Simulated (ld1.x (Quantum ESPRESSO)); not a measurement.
**Pseudopotential generation for hafnium: PAW, PBE**

Task: generate the file, and judge it by its errors in other configurations, its logarithmic derivatives, its ghosts and its cutoff.

The numbers are computed with ld1.x (Quantum ESPRESSO) 7.5 (PBE, scalar-relativistic, spin-unpolarised reference atom).

**1. Settings**

The settings as typed:

| Quantity | Value |
| --- | --- |
| element | hafnium (Hf, Z = 72) |
| type | PAW |
| frozen core | [Kr] 4d10 |
| valence charge | 26 |
| reference configuration | 4f14 5s2 5p6 5d2 6s2 6p0 |
| partial waves | 5s (bound): rcut 1.65, rcutus 2.05 bohr; 6s (bound): rcut 1.65, rcutus 2.05 bohr; 5p (bound): rcut 1.90, rcutus 2.15 bohr; 6p (bound, empty): rcut 1.90, rcutus 2.15 bohr; 5d (bound): rcut 1.50, rcutus 2.00 bohr; 5d channel at 0.4 Ry: rcut 1.50, rcutus 2.00 bohr; 4f (bound): rcut 0.85, rcutus 1.05 bohr; 4f channel at -0.6 Ry: rcut 0.85, rcutus 1.05 bohr |
| local potential | all-electron potential smoothed inside 1.15 bohr (lloc = -1) |
| core correction | a·sin(br)/r model core, default radius (core density twice the valence density) |
| augmentation charge | BESSEL, radius 0.95 bohr |

The outer shells as boxes (Hund's rule for the drawing; the calculation is spin-unpolarised):

```
[Kr] core
4d [↑↓][↑↓][↑↓][↑↓][↑↓]
4f [↑↓][↑↓][↑↓][↑↓][↑↓][↑↓][↑↓]
5s [↑↓]
5p [↑↓][↑↓][↑↓]
5d [↑ ][↑ ][  ][  ][  ]
6s [↑↓]
6p [  ][  ][  ]
```

The nodes and maxima of the atom's own shells, from an earlier all-electron run, set the scale for the radii.

All-electron outer shells of the reference configuration (PBE, scalar-relativistic, ld1.x):

```
shell  level (eV)  outermost node (bohr)  outermost maximum (bohr)
   4p     -379.08                   0.25                      0.46
   4d     -206.67                   0.23                      0.47
   5s      -67.02                   0.55                      1.01
   5p      -35.57                   0.60                      1.16
   4f      -16.83                      –                      0.45
   6s       -5.11                   1.37                      2.89
   5d       -2.69                   0.67                      1.69
   6p       -1.40                   1.66                      4.05
```

**2. The generation run**

Input file Hf.in:

```
 &input
   title='Hf', zed=72., rel=1, dft='PBE', iswitch=3,
   config='[Xe] 4f14 5d2 6s2 6p0',
   nld=4, rlderiv=2.35, eminld=-7.0, emaxld=5.0, deld=0.02
 /
 &inputp
   pseudotype=3, lpaw=.true., tm=.true., lloc=-1, rcloc=1.15,
   nlcc=.true.,
   which_augfun='BESSEL', rmatch_augfun=0.95,
   file_pseudopw='Hf.UPF', file_wfcaegen='ae.wfc', file_wfcncgen='nc.wfc', file_beta='beta', file_chi='chi', file_wfcusgen='us.wfc'
 /
8
5S  1  0   2.00   0.00  1.65  2.05  0.0
6S  2  0   2.00   0.00  1.65  2.05  0.0
5P  2  1   6.00   0.00  1.90  2.15  0.0
6P  3  1   0.00   0.00  1.90  2.15  0.0
5D  3  2   2.00   0.00  1.50  2.00  0.0
5D  3  2   0.00   0.40  1.50  2.00  0.0
4F  4  3  14.00   0.00  0.85  1.05  0.0
4F  4  3   0.00  -0.60  0.85  1.05  0.0
 &test
   configts(1)='4f14 5s2 5p6 5d2 6s2 6p0'
 /
```

Run with:

```console
$ ld1.x < Hf.in > Hf.out
```

The output, Hf.out (without the banner and most projector matrices):

```text
     Program LD1 v.7.5
     --------------------------- All-electron run ----------------------------

     Hf
     scalar relativistic calculation

     atomic number is 72.00
     dft =PBE   lsd =0 sic =0 latt =0  beta=0.20 tr2=1.0E-14
     Exchange-correlation= PBE
                           (   1   4   3   4   0   0   0)
     mesh =1271 r(mesh) =  99.31870 a.u. xmin = -7.00 dx = 0.01250
     1 Ry =  13.60569312 eV, c = 137.03599908

     n l     nl                  e(Ry)          e(Ha)          e(eV)
     1 0     1S 1( 2.00)     -4798.6110     -2399.3055    -65288.4286
     2 0     2S 1( 2.00)      -820.6457      -410.3228    -11165.4529
     2 1     2P 1( 6.00)      -720.5158      -360.2579     -9803.1172
     3 0     3S 1( 2.00)      -186.9869       -93.4935     -2544.0869
     3 1     3P 1( 6.00)      -157.0786       -78.5393     -2137.1631
     4 0     4S 1( 2.00)       -37.6716       -18.8358      -512.5485
     4 1     4P 1( 6.00)       -27.8617       -13.9309      -379.0778
     3 2     3D 1(10.00)      -121.7032       -60.8516     -1655.8558
     5 0     5S 1( 2.00)        -4.9256        -2.4628       -67.0155
     5 1     5P 1( 6.00)        -2.6146        -1.3073       -35.5735
     4 2     4D 1(10.00)       -15.1900        -7.5950      -206.6705
     4 3     4F 1(14.00)        -1.2373        -0.6187       -16.8347
     5 2     5D 1( 2.00)        -0.1976        -0.0988        -2.6887
     6 0     6S 1( 2.00)        -0.3754        -0.1877        -5.1082
     6 1     6P 1( 0.00)        -0.1026        -0.0513        -1.3962

     final scf error:  9.5E-15 reached in  28 iterations

     Etot =  -30156.442974 Ry,  -15078.221487 Ha, -410299.308785 eV

     Ekin =   33046.727666 Ry,   16523.363833 Ha,  449623.635342 eV
     Encl =  -74400.522534 Ry,  -37200.261267 Ha,-1012270.677782 eV
     Eh   =   11812.508265 Ry,    5906.254132 Ha,  160717.362466 eV
     Exc  =    -615.156371 Ry,    -307.578186 Ha,   -8369.628810 eV

     normalization and overlap integrals

     s(1S/1S) =  1.000000  <r> =   0.0190  <r2> =    0.0005  r(max) =   0.0120
     s(2S/2S) =  1.000000  <r> =   0.0804  <r2> =    0.0076  r(max) =   0.0679
     s(2P/2P) =  1.000000  <r> =   0.0717  <r2> =    0.0063  r(max) =   0.0556
     s(3S/3S) =  1.000000  <r> =   0.2086  <r2> =    0.0498  r(max) =   0.1917
     s(3P/3P) =  1.000000  <r> =   0.2085  <r2> =    0.0504  r(max) =   0.1893
     s(4S/4S) =  1.000000  <r> =   0.4682  <r2> =    0.2475  r(max) =   0.4375
     s(4P/4P) =  1.000000  <r> =   0.4976  <r2> =    0.2818  r(max) =   0.4599
     s(3D/3D) =  1.000000  <r> =   0.1890  <r2> =    0.0419  r(max) =   0.1550
     s(5S/5S) =  1.000000  <r> =   1.1348  <r2> =    1.4495  r(max) =   1.0109
     s(5P/5P) =  1.000000  <r> =   1.3423  <r2> =    2.0507  r(max) =   1.1599
     s(4D/4D) =  1.000000  <r> =   0.5352  <r2> =    0.3323  r(max) =   0.4716
     s(4F/4F) =  1.000000  <r> =   0.6773  <r2> =    0.5953  r(max) =   0.4542
     s(5D/5D) =  1.000000  <r> =   2.5139  <r2> =    7.9530  r(max) =   1.6876
     s(6S/6S) =  1.000000  <r> =   3.4500  <r2> =   13.5887  r(max) =   2.8888
     s(6P/6P) =  1.000000  <r> =   5.1293  <r2> =   30.7367  r(max) =   4.0484

     ------------------------ End of All-electron run ------------------------

     --------------------- Generating PAW atomic setup --------------------

      Generating local potential from pseudized AE potential:
      Matching radius rcloc =   1.1500

      Local pseudo, rcloc= 1.160 Estimated cut-off energy=    18.48 Ry

      Computing core charge for nlcc:

       r > 0.37 : true rho core
       r < 0.37 : rho core = a sin(br)/r    a= 119.31  b=   4.66

      Integrated core pseudo-charge :  22.02
      Wfc-us  5S rcutus= 2.061  Estimated cut-off energy=    13.39 Ry
      Wfc-us  6S rcutus= 2.061  Estimated cut-off energy=    27.28 Ry
      Wfc-us  5P rcutus= 2.167  Estimated cut-off energy=    18.24 Ry
      Wfc-us  6P rcutus= 2.167  Estimated cut-off energy=    33.81 Ry
      Wfc-us  5D rcutus= 2.010  Estimated cut-off energy=    27.83 Ry
      Wfc-us  5D rcutus= 2.010  Estimated cut-off energy=    29.48 Ry
      Wfc-us  4F rcutus= 1.050  Estimated cut-off energy=   144.64 Ry
      Wfc-us  4F rcutus= 1.050  Estimated cut-off energy=   152.42 Ry

     Required augmentation: BESSEL   radius:    0.950000
     Suggested rho cutoff for augmentation: 167.20 Ry

     Estimated PAW energy =-1152.162540 Ryd

     The PAW screened D coefficients
    11.37270     9.67939     0.00000     0.00000     0.00000     0.00000
     0.00000     0.00000
     9.67939     6.88949     0.00000     0.00000     0.00000     0.00000
     0.00000     0.00000
     0.00000     0.00000     1.63844     1.78070     0.00000     0.00000
     0.00000     0.00000
     0.00000     0.00000     1.78070     0.98375     0.00000     0.00000
     0.00000     0.00000
     0.00000     0.00000     0.00000     0.00000     0.38793     0.33240
     0.00000     0.00000
     0.00000     0.00000     0.00000     0.00000     0.33240     0.28734
     0.00000     0.00000
     0.00000     0.00000     0.00000     0.00000     0.00000     0.00000
    -4.89547    -2.56726
     0.00000     0.00000     0.00000     0.00000     0.00000     0.00000
    -2.56726    -1.34060

     The PAW descreened D coefficients (US)
     4.42043    -4.62565     0.00000     0.00000     0.00000     0.00000
     0.00000     0.00000
    -4.62565    -4.14052     0.00000     0.00000     0.00000     0.00000
     0.00000     0.00000
     0.00000     0.00000     8.12858    -3.58197     0.00000     0.00000
     0.00000     0.00000
     0.00000     0.00000    -3.58197    -3.05451     0.00000     0.00000
     0.00000     0.00000
     0.00000     0.00000     0.00000     0.00000     0.19208     0.29127
     0.00000     0.00000
     0.00000     0.00000     0.00000     0.00000     0.29127     0.35276
     0.00000     0.00000
     0.00000     0.00000     0.00000     0.00000     0.00000     0.00000
    10.52860     6.04377
     0.00000     0.00000     0.00000     0.00000     0.00000     0.00000
     6.04377     3.46834

     ------------------- End of pseudopotential generation -------------------

     [... the all-electron block is printed once more ...]


     Computing logarithmic derivative in   2.35044
     Computing logarithmic derivative in   2.35044
     Computing the partial wave expansion
     R is outside the sphere for l=    0 j= 0.00
     R is outside the sphere for l=    0 j= 0.00
     R is outside the sphere for l=    1 j= 0.00
     R is outside the sphere for l=    1 j= 0.00
     R is outside the sphere for l=    2 j= 0.00
     R is outside the sphere for l=    2 j= 0.00
     R is outside the sphere for l=    3 j= 0.00
     R is outside the sphere for l=    3 j= 0.00

     ---------------------- Testing the pseudopotential ----------------------

     Hf
     scalar relativistic calculation

     atomic number is 72.00   valence charge is 26.00
     dft = SLA  PW   PBX  PBC   lsd =0 sic =0 latt =0  beta=0.20 tr2=1.0E-14
     mesh =1271 r(mesh) =  99.31870 xmin = -7.00 dx = 0.01250

     n l     nl             e AE (Ry)        e PS (Ry)    De AE-PS (Ry)
     4 3     4F   1(14.00)       -1.23733       -1.23724       -0.00009
     1 0     5S   1( 2.00)       -4.92555       -4.92550       -0.00005
     2 1     5P   1( 6.00)       -2.61460       -2.61456       -0.00005
     3 2     5D   1( 2.00)       -0.19761       -0.19760       -0.00001
     2 0     6S   1( 2.00)       -0.37544       -0.37545        0.00000
     3 1     6P   1( 0.00)       -0.10262       -0.10262        0.00000

     eps = 6.5E-15  iter = 12

     Etot =  -30156.442974 Ry,  -15078.221487 Ha, -410299.308785 eV
     Etotps = -1152.162641 Ry,    -576.081321 Ha,  -15675.971321 eV

     Ekin =    1079.367834 Ry,     539.683917 Ha,   14685.547517 eV
     Encl =   -2198.183684 Ry,   -1099.091842 Ha,  -29907.812635 eV
     Ehrt =     581.809850 Ry,     290.904925 Ha,    7915.926276 eV
     Ecxc =    -615.156641 Ry,    -307.578320 Ha,   -8369.632479 eV
     (Ecc =     -85.233947 Ry,     -42.616974 Ha,   -1159.666932 eV)

     ---------------------- End of pseudopotential test ----------------------
```

It took 3.1 s on 1 thread, shared host. (Generation and the later configuration tests together.)

All-electron and pseudo partial waves u(r) = r·R(r), from the program's wave files:

| r (bohr) | 6s AE | 6s PS | 5d AE | 5d PS |
| --- | --- | --- | --- | --- |
| 0.108 | 0.0534 | 0.2009 | 0.1746 | 0.0011 |
| 0.215 | 0.0412 | 0.3841 | 0.0120 | 0.0081 |
| 0.322 | -0.1511 | 0.5376 | -0.2158 | 0.0262 |
| 0.430 | -0.1424 | 0.6514 | -0.2668 | 0.0590 |
| 0.538 | -0.0041 | 0.7170 | -0.1779 | 0.1076 |
| 0.645 | 0.1416 | 0.7326 | -0.0313 | 0.1702 |
| 0.752 | 0.2401 | 0.7015 | 0.1237 | 0.2437 |
| 0.860 | 0.2800 | 0.6294 | 0.2648 | 0.3239 |
| 0.968 | 0.2685 | 0.5260 | 0.3821 | 0.4044 |
| 1.075 | 0.2203 | 0.4036 | 0.4736 | 0.4787 |
| 1.182 | 0.1486 | 0.2722 | 0.5423 | 0.5427 |
| 1.290 | 0.0635 | 0.1401 | 0.5919 | 0.5936 |
| 1.398 | -0.0261 | 0.0161 | 0.6251 | 0.6294 |
| 1.505 | -0.1137 | -0.0940 | 0.6449 | 0.6505 |
| 1.612 | -0.1964 | -0.1896 | 0.6544 | 0.6593 |
| 1.720 | -0.2726 | -0.2716 | 0.6560 | 0.6590 |
| 1.828 | -0.3406 | -0.3410 | 0.6516 | 0.6526 |
| 1.935 | -0.3993 | -0.3995 | 0.6426 | 0.6427 |
| 2.042 | -0.4494 | -0.4494 | 0.6304 | 0.6304 |
| 2.150 | -0.4917 | -0.4917 | 0.6157 | 0.6157 |
| 2.258 | -0.5264 | -0.5264 | 0.5993 | 0.5993 |
| 2.365 | -0.5538 | -0.5538 | 0.5820 | 0.5820 |
| 2.472 | -0.5748 | -0.5748 | 0.5641 | 0.5641 |
| 2.580 | -0.5903 | -0.5903 | 0.5456 | 0.5456 |
| 2.688 | -0.6007 | -0.6007 | 0.5270 | 0.5270 |
| 2.795 | -0.6064 | -0.6064 | 0.5085 | 0.5085 |

(Continued in part 2 of 2.)
